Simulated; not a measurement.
# Ga2HN2: the cost of one run

Computed with an electronic-structure code (DFT PBE+D3(BJ), scalar-relativistic, plane waves, PAW, unless a step's input says otherwise).

26 further runs of the same task are left out: 1 that didn't finish, 25 set aside as unsound or not needed.

## Step 1: The starting structure

Symmetry: Cm, No. 8, monoclinic system. The conventional cell has a = 11.108 Å, b = 6.413 Å, c = 18.000 Å, α = 90.00°, β = 90.00°, γ = 90.00°. Ga (site symmetry m) is surrounded by 3 N at 1.85 Å. Around Ga (site symmetry 1) lie 3 N at 1.85 Å and 1 H at 2.02 Å. Around Ga (site symmetry m) lie 2 H at 1.38 Å and 3 N at 1.85 Å. Around N (site symmetry m) lie 3 Ga at 1.85 Å. Around N (site symmetry 1) lie 3 Ga at 1.85 Å. Around N (site symmetry m) lie 2 H at 1.38 Å and 3 Ga at 1.85 Å. Around H (site symmetry 1) lie 1 Ga at 1.38 Å and 1 N at 1.38 Å.

Structure file:

```
Ga N H
1.0
     6.41315    0.00000    0.00000
    -3.20657    5.55395    0.00000
     0.00000    0.00000   18.00000
Ga N H
4 4 2
Direct
  0.16667 0.33333 0.22222
  0.16667 0.83333 0.22222
  0.66667 0.33333 0.22222
  0.66667 0.83333 0.22222
  0.33333 0.16667 0.22222
  0.33333 0.66667 0.22222
  0.83333 0.16667 0.22222
  0.83333 0.66667 0.22222
  0.89416 0.89416 0.24722
  0.60584 0.60584 0.24722
```

This is the geometry of the first run shown, built on a cell relaxed beforehand with the same method.

## Step 2: The scan

Atoms count from 1 in the order of the input.

H2 lies flat over one site of a rigid substrate while its bond length and height are varied.

The axes are (1) distance H9-H10: 8 values from 0.650 to 2.650 Å; (2) height of the H2 axis above the plane of Ga1: 9 values from 0.45 to 3.60 Å.

Nothing else is relaxed. Points are written as (first, second).

## Step 3: Grid point (1.849 Å, 0.45 Å)

A dipole layer in the vacuum cancels the field that periodic copies would set up if the slab's two faces differ.

The input, input.yaml:

```yaml
crystal:
  lattice:
    - [6.4131457415, -1.0e-10, 0.0]
    - [-3.2065728707, 5.5539471303, 0.0]
    - [0.0, 0.0, 18.0]
  atoms:
    - { symbol: Ga, position: [0.1666666667, 0.3333333333, 0.2222222222] }
    - { symbol: Ga, position: [0.1666666667, 0.8333333333, 0.2222222222] }
    - { symbol: Ga, position: [0.6666666667, 0.3333333333, 0.2222222222] }
    - { symbol: Ga, position: [0.6666666667, 0.8333333333, 0.2222222222] }
    - { symbol: "N", position: [0.3333333333, 0.1666666667, 0.2222222222] }
    - { symbol: "N", position: [0.3333333333, 0.6666666667, 0.2222222222] }
    - { symbol: "N", position: [0.8333333333, 0.1666666667, 0.2222222222] }
    - { symbol: "N", position: [0.8333333333, 0.6666666667, 0.2222222222] }
    - { symbol: H, position: [0.8941569851, 0.8941570614, 0.2472222222] }
    - { symbol: H, position: [0.6058430149, 0.6058429386, 0.2472222222] }
basis:
  ecutwfc: 420
kpoints:
  mp_grid: { grid: [6, 6, 1] }
hamiltonian:
  xc: pbe
  pseudopotentials: { kind: paw, paw: { folder: soft_1 } }
  dispersion: d3bj
scf:
  occupations: { method: gaussian, width: 0.05 }
output:
  forces: true
  eigenvalues: true
efield:
  axis: 3
  dipole_correction: true
  ramp_width: 0.04
```

Launch:

```bash
> dft run input.yaml --threads 1 --pin off --max-ram 3072MiB --backend cpu --events-out ev --progress --plain --runs-dir out
```

Q: Estimate wall time and peak memory on 1 thread of Intel Xeon 6975P-C (Granite Rapids), shared host.

About 24 s, with a peak of 0.82 GiB.
